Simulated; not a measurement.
**B3As: one candidate of a structure search**

The task: take a trial cell of B3As to zero force and stress.

Program: an electronic-structure code. Level of theory: DFT PBE, scalar-relativistic, plane waves, PAW. These are calculated values, not measurements.

2 further runs of the same task are left out: 1 that didn't finish, 1 set aside as unsound or not needed.

## (1) Starting point

It takes space group Pm-3m (No. 221, cubic). Conventional cell: a = 3.765 Å, b = 3.765 Å, c = 3.765 Å, α = 90.00°, β = 90.00°, γ = 90.00°. Around B (site symmetry 4/mmm) lie 2 As at 1.88 Å. Around As (site symmetry m-3m) lie 6 B at 1.88 Å.

Coordinates:

```cif
data_structure
_symmetry_space_group_name_H-M 'P 1'
_symmetry_Int_Tables_number 1
_cell_length_a 3.7651
_cell_length_b 3.7651
_cell_length_c 3.7651
_cell_angle_alpha 90.000
_cell_angle_beta 90.000
_cell_angle_gamma 90.000
_cell_volume 53.38
loop_
_atom_site_label
_atom_site_type_symbol
_atom_site_fract_x
_atom_site_fract_y
_atom_site_fract_z
_atom_site_occupancy
B1 B 0.50000 0.00000 0.00000 1
B2 B 0.00000 0.50000 0.00000 1
B3 B 0.00000 0.00000 0.50000 1
As1 As 0.00000 0.00000 0.00000 1
```

Recipe of the guess: species swapped into a database cell of Cu3N (Pm-3m, No. 221), with B on the Cu sites and As on the N sites. The dimensions are guesses.

## (2) Probe: one point on a coarse mesh

Contents of input.yaml:

```yaml
crystal:
  lattice:
    - [3.76514461, 0.0, 0.0]
    - [0.0, 3.76514461, 0.0]
    - [0.0, 0.0, 3.76514461]
  atoms:
    - { symbol: B, position: [0.5, 0.0, 0.0] }
    - { symbol: B, position: [0.0, 0.5, 0.0] }
    - { symbol: B, position: [0.0, 0.0, 0.5] }
    - { symbol: As, position: [0.0, 0.0, 0.0] }
basis:
  ecutwfc: 420
kpoints:
  mp_grid: { grid: [4, 4, 4] }
hamiltonian:
  xc: pbe
scf:
  occupations: { method: gaussian, width: 0.1 }
  lower_state_search: "off"
output:
  forces: true
  stress: true
  eigenvalues: true
```

Run with:

```bash
$ dft run input.yaml --threads 1 --pin off --max-ram 2560MiB --backend cpu --events-out ev --progress --plain --runs-dir out
```

Log, shortened:

```text
[...]
SCF converged after 6 iterations
Free energy (F): -5311.979508 eV
[...]
E sigma→0 (E₀):  -5311.974579 eV
Entropy (-TS):   -0.009858 eV (-2.464 meV/atom)
Fermi energy:    7.141100 eV
[...]
--- Forces (eV/Å), atoms counted from 1 ---
  atom   1  B      0.00000000     0.00000000     0.00000000
  atom   2  B     -0.00000000    -0.00000000    -0.00000000
  atom   3  B     -0.00000000    -0.00000000    -0.00000000
  atom   4  As     0.00000000    -0.00000000     0.00000000
[...]
--- Stress (GPa, compression-positive) ---
       34.787605      -0.000000       0.000000
        0.000000      34.787605      -0.000000
       -0.000000      -0.000000      34.787605
  P = ⅓ Tr σ = 34.7876 GPa (347.876 kbar)
--- Band table (eV; the first three rows and the last of 10) ---
  k-point 0: bands = ["-29.3346", "-29.3346", "-29.2402", "-29.2402", "-29.2402", "-8.8381", "0.1274", "0.1274", "0.1274", "4.0211", "4.0211", "6.8269", "10.4023", "10.4023", "10.4023", "10.6281"]
[...]
```

It took 2.2 s on 1 thread of Intel Xeon at 2.50GHz (Skylake/Cascade Lake), shared host; peak memory 0.31 GiB.

The probe gives pressure 34.8 GPa, largest force 0.00 eV/Å, gap on this mesh none (metal). A cheap, loose relaxation comes first.

[end of part 1 of 3]
